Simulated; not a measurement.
# TiMoSe3: a closer look at a trial structure

Aim: for this structure of TiMoSe3, see whether it has a gap, which orbitals make up the states near it and how charge is shared.

Computed with an electronic-structure code (DFT PBE, scalar-relativistic, plane waves, PAW, unless a step's input says otherwise).

1 further run of the same task is left out (set aside as unsound or not needed).

## Step 1: Starting point

It takes space group Pm-3m (No. 221, cubic). Conventional cell: a = 4.929 Å, b = 4.929 Å, c = 4.929 Å, α = 90.00°, β = 90.00°, γ = 90.00°. Ti (site symmetry m-3m) has 12 Se at 3.49 Å as nearest neighbours. Mo (site symmetry m-3m) is surrounded by 6 Se at 2.46 Å. Around Se (site symmetry 4/mmm) lie 2 Mo at 2.46 Å and 4 Ti at 3.49 Å.

Structure file:

```
CELL_PARAMETERS angstrom
4.92891 0.00000 0.00000
0.00000 4.92891 0.00000
0.00000 0.00000 4.92891
ATOMIC_POSITIONS crystal
Ti 0.00000 0.00000 0.00000
Mo 0.50000 0.50000 0.50000
Se 0.50000 0.50000 0.00000
Se 0.00000 0.50000 0.50000
Se 0.50000 0.00000 0.50000
```

The cell was relaxed beforehand at this level, from a database cell with other species swapped in; it is a trial structure. At a tolerance of 0.05 Å it has space group Pm-3m (No. 221); it has 23.95 Å³/atom, an uncorrected energy of +0.32 eV/atom over the elements.

## Step 2: Static run: bands, density of states and charges

input.yaml reads:

```yaml
crystal:
  lattice:
    - [4.9289071115, 0.0, 0.0]
    - [0.0, 4.9289071115, 0.0]
    - [0.0, 0.0, 4.9289071115]
  atoms:
    - { symbol: Ti, position: [0.0, 0.0, 0.0], spin: 2.27 }
    - { symbol: Mo, position: [0.5, 0.5, 0.5], spin: 0.94 }
    - { symbol: Se, position: [0.5, 0.5, 0.0] }
    - { symbol: Se, position: [0.0, 0.5, 0.5] }
    - { symbol: Se, position: [0.5, 0.0, 0.5] }
basis:
  ecutwfc: 420
kpoints:
  mp_grid: { grid: [8, 8, 8] }
  band_path:
    path:
      - [[0.0, 0.0, 0.0], [0.0, 0.5, 0.0], [0.5, 0.5, 0.0], [0.0, 0.0, 0.0], [0.5, 0.5, 0.5], [0.0, 0.5, 0.0]]
      - [[0.5, 0.5, 0.5], [0.5, 0.5, 0.0]]
    npoints: 14
hamiltonian:
  xc: pbe
scf:
  occupations: { method: gaussian, width: 0.1 }
  n_extra_bands: 12
output:
  forces: true
  stress: true
  eigenvalues: true
  populations: true
  dos: { projected: true, de: 0.02, nscf_kmesh: { grid: [10, 10, 10] } }
  bader: true
  write_density: true
  write_potential: true
  elf: true
  volumetric_format: npy
magnetization:
  spin_polarized: true
checkpoint:
  read: start.run
  write: ck
  compress: false
  write_wavefunctions: false
  write_every: 100000
```

On the command line:

```bash
dft run input.yaml --threads 1 --pin off --max-ram 2560MiB --backend cpu --events-out ev --progress --plain --runs-dir out
```

The program printed:

```text
Warning: checkpoint.read: spin seed differs: saved df740a6dd7b5…, current 46e726432d68…; the loaded state replaces the seed-built initial guess (but the starting_ns of a DFT+U solve that opens without the state's occupation matrices), so the run may converge into the producing seed's basin, or, where the symmetry group that follows from this deck's starting moments and starting_ns does not hold the saved magnetisation, lose that magnetisation at its first build. Where atoms have moved since the state was saved, this difference can also decide whether moments are moved with them. A self-consistent run of this deck without the state starts from its starting moments and, under a DFT+U term, its starting_ns
Warning: RAYON_NUM_THREADS=1 ignored (pool sized by the plan → 1); use --threads N
scf.n_extra_bands = 12 over 37 filled bands (N_el = 74.0): the run solves 49 bands
Engine: dft, x86_64-unknown-linux-gnu
Pseudopotentials: kind: paw
Pseudopotential: Ti, paw, valence charge 12, recommended cutoff 420 eV (normal), Ti.paw
Pseudopotential: Mo, paw, valence charge 14, recommended cutoff 420 eV (normal), Mo.paw
Pseudopotential: Se, paw, valence charge 16, recommended cutoff 420 eV (normal), Se.paw
Functional definition: PBE
  parameter kappa = 0.804
  parameter beta = 0.06672455060314922
  exchange = pbe_x(kappa = kappa, mu = beta*pi^2/3)
  correlation = pbe_c(beta = beta)
Crystal: 5 atoms, lattice volume = 119.743 Å³
Basis set: ecut = 420 eV, 2325 PW (Γ), exchange–correlation on 72×72×72 points (8 copies of the dense FFT grid, shifted against one another)
Bands: 49, of which v1, the nominal top of the filled ones, is band 37 counted from 1 (36 counted from 0)
Symmetry: 48 space group operations
Space group: Pm-3m (ITA 221), of the structure as read, at distance tolerance 4.9e-5 Å
Magnetic group: BNS 221.92 (UNI 1594), of the structure as read, at distance tolerance 4.9e-5 Å
k-points: 35 of 512
Non-local potential: Ti, projectors of the file, l = 0: 3, l = 1: 2, l = 2: 3, l = 3: 1
Non-local potential: Mo, projectors of the file, l = 0: 3, l = 1: 2, l = 2: 2, l = 3: 1
Non-local potential: Se, projectors of the file, l = 0: 2, l = 1: 2, l = 2: 3, l = 3: 1
PAW form: soft (Blöchl's): semilocal exchange-correlation on the pseudo side does not see the compensation charge
PAW one-centre angular grid: Ti, 590 points (default); XC on 64 Gauss nodes
PAW one-centre angular grid: Mo, 590 points (default); XC on 64 Gauss nodes
PAW one-centre angular grid: Se, 590 points (default); XC on 64 Gauss nodes
Initial density: read from a saved state, or passed on in memory by an earlier SCF of this step, an earlier step, the calling program or the single point that the run made first
Stability of the state it starts from, as read at its close in the collinear treatment: not read negative (Ritz values of 1 − χ₀K, real part plus size of imaginary part, from 1.1 to 1.2, by its mixing steps under the symmetry group of the SCF that read it); its run was given moments
Starting moments: Σ|m| = 3.21 μB on 2 of 5 sites; this step starts from the density that it was given
Initial wavefunctions: pseudopotential atomic-orbital guess
Functional: x = pbe(κ = 0.804, μ = 0.2195149727645171), c = pbe(β = 0.06672455060314922)
iter 1 solved again at ethr=5.67e-7 eV; its pass at ethr=3.10e-3 eV (dr2=4.20e-4 eV) is discarded
SCF iter   1: F=—  HF=-23861.366328 eV  |F-HF|=—  |Δ(HF+E_count)|=         —  Δρ=4.28e-7 (↑4.28e-7 ↓2.28e-7)  dr2=9.79e-10  dr2_m=3.93e-11  M=3.135 μB ∫|m|=3.860 μB  β_m=0.30  ethr=5.67e-7  ⟨swp⟩=3.0  Hψ=19601  notcnv=0
eigensolver tolerance schedule: the retry pair's looser diagonalisation over-reported the residual by 428699.32 of it (diagonalisation noise at an unbounded share of the residual, at the tolerance the schedule requests for it); recorded, not acted on — ethr = c·dr2/N_el stays at c = 1.0e-1
preconditioner: auto → Kerker (q_TF=auto, 2.518 Å⁻¹)  [metal: Δε(μ)=0.012 eV  Ē_g=7.748 eV  σ=0.100 eV  W_gap=0.07  n_scr=26 (ndim 8)  ℏωp=18.0 eV  f_vac=0.005  D(μ)=7.10/eV (n_scr^D=80)]
spin=Collinear: Kerker preconditioning applied to the charge; magnetization (m = ρ↑ − ρ↓) channel mixes plain (no charge-response kernel on spin).
SCF iter   2: F=—  HF=-23861.366326 eV  |F-HF|=—  |Δ(HF+E_count)|=   1.81e-6  Δρ=8.47e-7 (↑8.47e-7 ↓8.35e-8)  dr2=2.32e-9  dr2_m=1.91e-10  M=3.135 μB ∫|m|=3.860 μB  β_m=0.30  ethr=1.32e-12  ⟨swp⟩=10.1  Hψ=22125  notcnv=0
SCF iter   3: F=-23861.366326 eV  HF=-23861.366326 eV  |F-HF|=6.55e-11  |Δ(HF+E_count)|=  6.55e-11  Δρ=1.15e-7 (↑1.15e-7 ↓5.46e-8)  dr2=6.46e-11  dr2_m=3.44e-12  M=3.135 μB ∫|m|=3.860 μB  ethr=1.32e-12  ⟨swp⟩=3.9  Hψ=12647  notcnv=0
SCF 1 converged in 3 iterations: F = -23861.366326 eV  dr2 = 6.46e-11
Symmetry: 12 space group operations
k-points: 65 of 512
Initial wavefunctions: those read from a saved state, or passed on in memory by an earlier step or the calling program
iter 1 solved again at ethr=1.00e-12 eV; its pass at ethr=1.35e-6 eV (dr2=6.46e-11 eV) is discarded
SCF iter   1: F=—  HF=-23861.366326 eV  |F-HF|=—  |Δ(HF+E_count)|=         —  Δρ=1.15e-7 (↑1.15e-7 ↓5.46e-8)  dr2=6.46e-11  dr2_m=3.44e-12  M=3.135 μB ∫|m|=3.860 μB  ethr=1.00e-12  ⟨swp⟩=1.0  Hψ=26919  notcnv=0
spin=Collinear: Kerker preconditioning applied to the charge; magnetization (m = ρ↑ − ρ↓) channel mixes plain (no charge-response kernel on spin).
SCF iter   2: F=—  HF=-23861.366990 eV  |F-HF|=—  |Δ(HF+E_count)|=   6.64e-4  Δρ=3.94e-4 (↑3.94e-4 ↓1.93e-4)  dr2=5.53e-4  dr2_m=4.77e-5  M=3.129 μB ∫|m|=3.839 μB  ethr=1.35e-6  ⟨swp⟩=1.0  Hψ=22547  notcnv=0
SCF iter   3: F=—  HF=-23861.367275 eV  |F-HF|=—  |Δ(HF+E_count)|=   2.85e-4  Δρ=4.78e-5 (↑4.78e-5 ↓1.21e-5)  dr2=3.57e-6  dr2_m=5.67e-7  M=3.126 μB ∫|m|=3.823 μB  ethr=8.68e-7  ⟨swp⟩=1.0  Hψ=13260  notcnv=0
SCF iter   4: F=—  HF=-23861.367282 eV  |F-HF|=—  |Δ(HF+E_count)|=   6.85e-6  Δρ=4.13e-6 (↑4.13e-6 ↓1.89e-6)  dr2=4.85e-8  dr2_m=5.32e-9  M=3.127 μB ∫|m|=3.826 μB  ethr=1.35e-10  ⟨swp⟩=2.0  Hψ=16968  notcnv=0
SCF iter   5: F=-23861.367282 eV  HF=-23861.367282 eV  |F-HF|=4.11e-10  |Δ(HF+E_count)|=   5.09e-8  Δρ=6.69e-7 (↑6.69e-7 ↓3.59e-7)  dr2=8.82e-10  dr2_m=2.32e-10  M=3.127 μB ∫|m|=3.826 μB  ethr=7.95e-11  ⟨swp⟩=1.0  Hψ=16740  notcnv=0
SCF iter   6: F=-23861.367282 eV  HF=-23861.367282 eV  |F-HF|=4.11e-10  |Δ(HF+E_count)|=    0.00e0  Δρ=6.70e-7 (↑6.70e-7 ↓3.58e-7)  dr2=8.82e-10  dr2_m=2.32e-10  M=3.127 μB ∫|m|=3.826 μB  ethr=1.19e-12  ⟨swp⟩=1.0  Hψ=20660  notcnv=0
SCF 2 converged in 6 iterations: F = -23861.367282 eV  dr2 = 8.82e-10
an SCF along what the orbitals of the run's state read of its open shells (or to have them read: on a GPU, or by another smearing), with 36 of the crystal's symmetry operations given up (65 k-points in place of 35), reached no lower state that the run goes on to. This is no proof of a minimum
iter 1 solved again at ethr=3.24e-12 eV; its pass at ethr=1.35e-6 eV (dr2=2.40e-9 eV) is discarded
SCF iter   1: F=—  HF=-23861.366326 eV  |F-HF|=—  |Δ(HF+E_count)|=         —  Δρ=1.15e-7 (↑1.15e-7 ↓5.45e-8)  dr2=6.42e-11  dr2_m=3.45e-12  M=3.135 μB ∫|m|=3.860 μB  ethr=3.24e-12  ⟨swp⟩=1.0  Hψ=61052  notcnv=0
spin=Collinear: Kerker preconditioning applied to the charge; magnetization (m = ρ↑ − ρ↓) channel mixes plain (no charge-response kernel on spin).
SCF iter   2: F=—  HF=-23861.366918 eV  |F-HF|=—  |Δ(HF+E_count)|=   5.92e-4  Δρ=2.41e-3 (↑2.41e-3 ↓6.30e-4)  dr2=1.76e-2  dr2_m=1.17e-3  M=3.102 μB ∫|m|=3.762 μB  ethr=1.35e-6  ⟨swp⟩=1.0  Hψ=24868  notcnv=0
SCF iter   3: F=—  HF=-23861.367286 eV  |F-HF|=—  |Δ(HF+E_count)|=   3.68e-4  Δρ=2.52e-4 (↑2.52e-4 ↓4.45e-5)  dr2=1.73e-4  dr2_m=1.38e-5  M=3.128 μB ∫|m|=3.827 μB  ethr=1.35e-6  ⟨swp⟩=1.0  Hψ=13618  notcnv=0
an SCF along what the orbitals of the run's state read of its open shells (or to have them read: on a GPU, or by another smearing), with 36 of the crystal's symmetry operations given up (65 k-points in place of 35), reached no lower state that the run goes on to. This is no proof of a minimum
NSCF: frozen V_eff on 86 k-points
NSCF: frozen V_eff on 56 k-points
SCF converged after 3 iterations
Magnetization: 3.1348 μB (38.5674 up, 35.4326 down)
Absolute magnetization: 3.8410 μB (∫|ρ↑−ρ↓|, with the PAW one-centre terms)
Spin contamination: 0.1773 ħ² per cell (⟨S²⟩ above its minimum at these occupations)
Per-site moments (μB) at R_I (Å): [(2.064004707135247, 1.4376712524818525), (0.8566924342937069, 1.0165870917468751), (-0.08834868036795938, 1.0165870917468751), (-0.08834868036795965, 1.0165870917468751), (-0.08834868036795927, 1.0165870917468751)]
Free energy (F): -23861.366326 eV
Harris-Foulkes:  -23861.366326 eV  (|F-HF|=6.55e-11)
Internal energy: -23861.330828 eV  (E = F + TS)
E sigma→0 (E₀):  -23861.348577 eV
Entropy (-TS):   -0.035499 eV (-7.100 meV/atom)
Fermi energy:    9.902628 eV
--- Per-component energies (eV) ---
  E_band       = -1501.537761
  E_kinetic    = 1066.548364
  E_local      = -9887.500303  (includes V_loc(G=0)·N_el)
  E_nonlocal   = -1628.489700
  E_hartree    = 4625.363219
  E_xc         = -590.209824
  E_vxc        = -640.994003  (∫ρ·V_xc dr)
  E_paw        = -9985.717793  (= ΣΔE_a)
  E_vpaw       = 338.173156  (= ΣTr[D̂ρ^β])
  E_aug_tail   = -0.001611  (compensation charges beyond the density's cutoff)
  E_ewald      = -7461.323179
  E_smearing   = -0.035499  (= −TS)
  E_closure    = -0.000000  (closes the sum)
  Σ components = -23861.366326   (vs F -23861.366326, Δ=0.00e0)
--- Forces (eV/Å), atoms counted from 1 ---
  atom   1  Ti     0.00000000    -0.00000000     0.00000000
  atom   2  Mo     0.00000000    -0.00000000    -0.00000000
  atom   3  Se     0.00000000     0.00000000     0.00000000
  atom   4  Se    -0.00000000     0.00000000     0.00000000
  atom   5  Se     0.00000000     0.00000000     0.00000000
  max |Σ_I F_I| component: 3.60e-29 eV/Å
--- Stress (GPa, compression-positive) ---
       -0.002405      -0.000000       0.000000
       -0.000000      -0.002405       0.000000
        0.000000       0.000000      -0.002405
  P = ⅓ Tr σ = -0.0024 GPa (-0.024 kbar)
--- Band table (eV; the first three rows and the last of 70) ---
  k-point 0 ↑: bands = ["-52.0409", "-48.3338", "-37.9888", "-37.9888", "-37.9868", "-37.9691", "-37.9691", "-37.9691", "-37.9658", "-37.9658", "-37.9658", "-37.9619", "-37.9619", "-37.9619", "-37.9618", "-37.9618", "-37.9604", "-26.2241", "-26.2241", "-26.2241", "-24.6182", "-24.6182", "-24.6182", "-4.4044", "-2.9678", "-2.9678", "5.4032", "5.4032", "5.4032", "7.8426", "7.8426", "7.8426", "8.2936", "8.2936", "8.2936", "9.0942", "9.0942", "9.0942", "9.3334", "9.3334", "9.6061", "9.8433", "9.8433", "9.8433", "10.1901", "10.1901", "14.8714", "15.6705", "15.6705"]
  k-point 1 ↑: bands = ["-52.0409", "-48.3338", "-37.9891", "-37.9888", "-37.9870", "-37.9691", "-37.9690", "-37.9690", "-37.9660", "-37.9660", "-37.9658", "-37.9619", "-37.9619", "-37.9619", "-37.9618", "-37.9618", "-37.9604", "-26.2240", "-26.2240", "-26.2237", "-24.6183", "-24.6182", "-24.6182", "-4.3470", "-2.9715", "-2.9631", "5.2030", "5.4306", "5.4306", "7.3549", "7.3549", "7.8561", "8.0367", "8.1538", "8.6442", "8.6442", "9.2386", "9.2386", "9.4680", "9.5592", "9.8268", "9.9545", "9.9545", "9.9838", "10.2102", "10.8673", "15.2322", "15.4624", "15.8961"]
  k-point 2 ↑: bands = ["-52.0408", "-48.3338", "-37.9900", "-37.9888", "-37.9873", "-37.9691", "-37.9686", "-37.9686", "-37.9663", "-37.9663", "-37.9658", "-37.9619", "-37.9619", "-37.9619", "-37.9618", "-37.9616", "-37.9606", "-26.2238", "-26.2238", "-26.2227", "-24.6185", "-24.6181", "-24.6181", "-4.1977", "-2.9877", "-2.9517", "4.7822", "5.5178", "5.5178", "6.7724", "6.7724", "7.0883", "7.6269", "7.8898", "8.7004", "8.7004", "9.6146", "9.7859", "9.8010", "9.8010", "9.8560", "10.2053", "10.2053", "10.2890", "10.7747", "11.5325", "14.7260", "15.9944", "15.9944"]
  k-point 34 ↓: bands = ["-51.3533", "-46.5444", "-38.0027", "-38.0027", "-38.0027", "-37.9842", "-37.9842", "-37.9842", "-37.9841", "-37.9834", "-37.9834", "-37.9825", "-37.9825", "-37.9825", "-37.9814", "-37.9814", "-37.9814", "-25.4644", "-25.4644", "-25.4644", "-22.8250", "-22.8250", "-22.8250", "-3.0262", "-3.0262", "-3.0262", "3.3966", "4.6149", "4.6149", "4.6149", "4.8474", "4.8474", "9.7693", "9.7693", "9.7693", "10.5863", "11.1248", "11.1248", "11.1248", "11.4282", "11.4282", "11.4282", "11.6876", "11.6876", "16.2157", "16.2157", "16.2157", "16.6053", "16.6053"]
--- Löwdin populations: 5 sites ---
  site symbol       q [e]    m [muB]
     0     Ti     11.1642     2.3943
     1     Mo     13.7662     1.1221
     2     Se     16.2860    -0.1406
     3     Se     16.2860    -0.1406
     4     Se     16.2860    -0.1406
  spilling = 0.002859 (of n_electrons = 74.000000)
--- Bader charges: 5 sites ---
  site symbol  charge [e]  shift [e]    m [muB]
     0     Ti      1.2379     0.0000     2.1281
     1     Mo      1.1444     0.0013     1.0649
     2     Se     -0.7941     0.0004    -0.0194
     3     Se     -0.7941     0.0004    -0.0194
     4     Se     -0.7941     0.0004    -0.0194
  estimated error of the sums over rays = 7.5e-4 e
```

It took 3.5 min on 1 thread of AMD EPYC 9R45 (Zen 5), shared host; peak memory 2.1 GiB.

start.run is the saved state of the run that this one goes on from.

By site:

| atom | moment in the atom's sphere (μB) | Löwdin electrons | Bader charge (e) | Bader volume (Å³) |
| --- | --- | --- | --- | --- |
| Ti1 | 2.06 | 11.16 | +1.24 | 20.1 |
| Mo2 | 0.86 | 13.77 | +1.14 | 13.8 |
| Se3 | -0.09 | 16.29 | -0.79 | 28.6 |
| Se4 | -0.09 | 16.29 | -0.79 | 28.6 |
| Se5 | -0.09 | 16.29 | -0.79 | 28.6 |

The Löwdin counts miss 0.21 of the 74 electrons, which the atomic orbitals do not span, so they are no charges.

From bands.tsv, the levels nearest the Fermi level at the path's corners, in eV from the Fermi level:

```
point  band 36 up  band 37 up  band 38 up  band 39 up  band 40 up  band 36 dn  band 41 up  band 42 up
    Γ       -0.81       -0.81       -0.81       -0.57       -0.57       -0.84       -0.30       -0.06
    X       -1.27       -0.18       -0.08        0.11        0.57       -1.15        0.62        0.62
    M       -0.39       -0.17       -0.17       -0.03        0.17        0.82        0.70        0.98
    Γ       -0.81       -0.81       -0.81       -0.57       -0.57       -0.84       -0.30       -0.06
    R       -0.08       -0.01       -0.01        0.01        0.01        0.68        0.01        0.35
    X       -1.27       -0.18       -0.08        0.11        0.57       -1.15        0.62        0.62
    R       -0.08       -0.01       -0.01        0.01        0.01        0.68        0.01        0.35
    M       -0.39       -0.17       -0.17       -0.03        0.17        0.82        0.70        0.98
```

Counts of states by energy window (eV from the Fermi level), total and by projection:

| from | to | total | Ti 4s | Ti 3d | Mo 4d | Se 4p |
| --- | --- | --- | --- | --- | --- | --- |
| -6 | -5 | 3.15 | 0.10 | 0.02 | 0.82 | 2.04 |
| -5 | -4 | 5.36 | 0.06 | 0.09 | 1.36 | 3.72 |
| -4 | -3 | 2.40 | 0.03 | 0.07 | 0.62 | 1.59 |
| -3 | -2 | 2.82 | 0.06 | 0.12 | 0.55 | 1.96 |
| -2 | -1 | 3.29 | 0.03 | 0.32 | 0.39 | 2.45 |
| -1 | 0 | 4.77 | 0.14 | 2.00 | 1.21 | 1.34 |
| 0 | 1 | 7.06 | 0.29 | 2.70 | 2.17 | 1.63 |
| 1 | 2 | 5.47 | 0.34 | 3.14 | 0.93 | 0.65 |
| 2 | 3 | 3.17 | 0.38 | 1.37 | 0.43 | 0.62 |
| 3 | 4 | 1.52 | 0.28 | 0.06 | 0.32 | 0.37 |
| 4 | 5 | 1.82 | 0.08 | 0.01 | 0.23 | 0.26 |

The solved bands begin to run out at 5.4 eV, so nothing above is shown.

A further 52 or so states lie below the table's range.

Density in a lattice plane of the grid's cell (edges 4.93 and 4.93 Å, at 0.500 of the third edge), which holds Mo and Se.

Ten even steps from ' ' (0.03 e/Å³) to '@' (37.84 e/Å³):
```
                    ..==++==..                  
                      ......                    
                                                
                                                
                                                
                                                
                                                
....                  ......                  ..
**==..              ..........              ..==
@@**::              ..........              ::**
**==..              ..........              ..==
....                  ......                  ..
                                                
                                                
                                                
                                                
                                                
                      ......                    
                    ..==++==..                  
                    ::##@@##::                  
```
Columns run along the first of these edges and rows up along the second, over one cell in 24 and 20 even steps from the bottom left corner. Atoms in the plane (fractional): Mo at (0.50, 0.50), Se at (0.50, 0.00), Se at (0.00, 0.50).

ELF in the same plane.

Ten even steps from ' ' (0.04) to '@' (0.78):
```
        ::++%%@@@@@@##==--==##@@@@@@%%++::      
        ..--**%%@@@@@@######@@@@@@%%**--..      
::....    ..==##%%@@@@@@@@@@@@@@%%##==..    ....
++++--::....::==**%%%%@@@@@@%%%%**==::....::--++
%%%%##++--::..::--==============--::..::--++##%%
@@@@@@%%**==::....::::::::::::::....::==**%%@@@@
@@@@@@@@%%**--::::--++******++--::::--**%%@@@@@@
##%%@@@@@@##==::--##@@@@@@@@@@##--::==##@@@@@@%%
::==##@@@@%%==::==%%@@%%##%%@@%%==::==%%@@@@##==
..::++@@@@%%==::++%%%%**==**%%%%++::==%%@@@@++::
::==##@@@@%%==::==%%@@%%##%%@@%%==::==%%@@@@##==
##%%@@@@@@##==::--##@@@@@@@@@@##--::==##@@@@@@%%
@@@@@@@@%%**--::::--++******++--::::--**%%@@@@@@
@@@@@@%%**==::....::::::::::::::....::==**%%@@@@
%%%%##++--::..::--==============--::..::--++##%%
++++--::....::==**%%%%@@@@@@%%%%**==::....::--++
::....    ..==##%%@@@@@@@@@@@@@@%%##==..    ....
        ..--**%%@@@@@@######@@@@@@%%**--..      
        ::++%%@@@@@@##==--==##@@@@@@%%++::      
      ..::**%%@@@@%%++::..::++%%@@@@%%**::..    
```
Columns run along the first of these edges and rows up along the second, over one cell in 24 and 20 even steps from the bottom left corner. Atoms in the plane (fractional): Mo at (0.50, 0.50), Se at (0.50, 0.00), Se at (0.00, 0.50).

Both are smooth fields of the valence electrons: close to the nuclei they are not physical.

Spin density (up less down) in a lattice plane of the grid's cell (edges 4.93 and 4.93 Å, at 0.500 of the third edge), which holds Mo and Se.

Values in e/Å³, 12 rows by 12 columns:
```
 0.01  0.00  0.00 -0.01 -0.02 -0.02  0.00 -0.02 -0.02 -0.01  0.00  0.00
 0.00  0.00  0.00  0.00 -0.01 -0.01  0.00 -0.01 -0.01  0.00  0.00  0.00
-0.01 -0.01  0.00  0.00  0.01  0.02  0.01  0.02  0.01  0.00  0.00 -0.01
-0.03 -0.02 -0.01  0.01  0.06  0.10  0.04  0.10  0.06  0.01 -0.01 -0.02
-0.01 -0.02 -0.01  0.02  0.10  0.27  0.19  0.27  0.10  0.02 -0.01 -0.02
 0.04  0.00  0.00  0.01  0.04  0.19  0.26  0.19  0.04  0.01  0.00  0.00
-0.01 -0.02 -0.01  0.02  0.10  0.27  0.19  0.27  0.10  0.02 -0.01 -0.02
-0.03 -0.02 -0.01  0.01  0.06  0.10  0.04  0.10  0.06  0.01 -0.01 -0.02
-0.01 -0.01  0.00  0.00  0.01  0.02  0.01  0.02  0.01  0.00  0.00 -0.01
 0.00  0.00  0.00  0.00 -0.01 -0.01  0.00 -0.01 -0.01  0.00  0.00  0.00
 0.01  0.00  0.00 -0.01 -0.02 -0.02  0.00 -0.02 -0.02 -0.01  0.00  0.00
 0.01  0.01  0.00 -0.01 -0.03 -0.01  0.04 -0.01 -0.03 -0.01  0.00  0.01
```
Columns run along the first of these edges and rows up along the second, over one cell in 12 and 12 even steps from the bottom left corner. Atoms in the plane (fractional): Mo at (0.50, 0.50), Se at (0.50, 0.00), Se at (0.00, 0.50).

The highest ELF values outside the cores: 0.80 in the shell around Se, 0.8 Å from Se.

(Continued in part 2 of 2.)
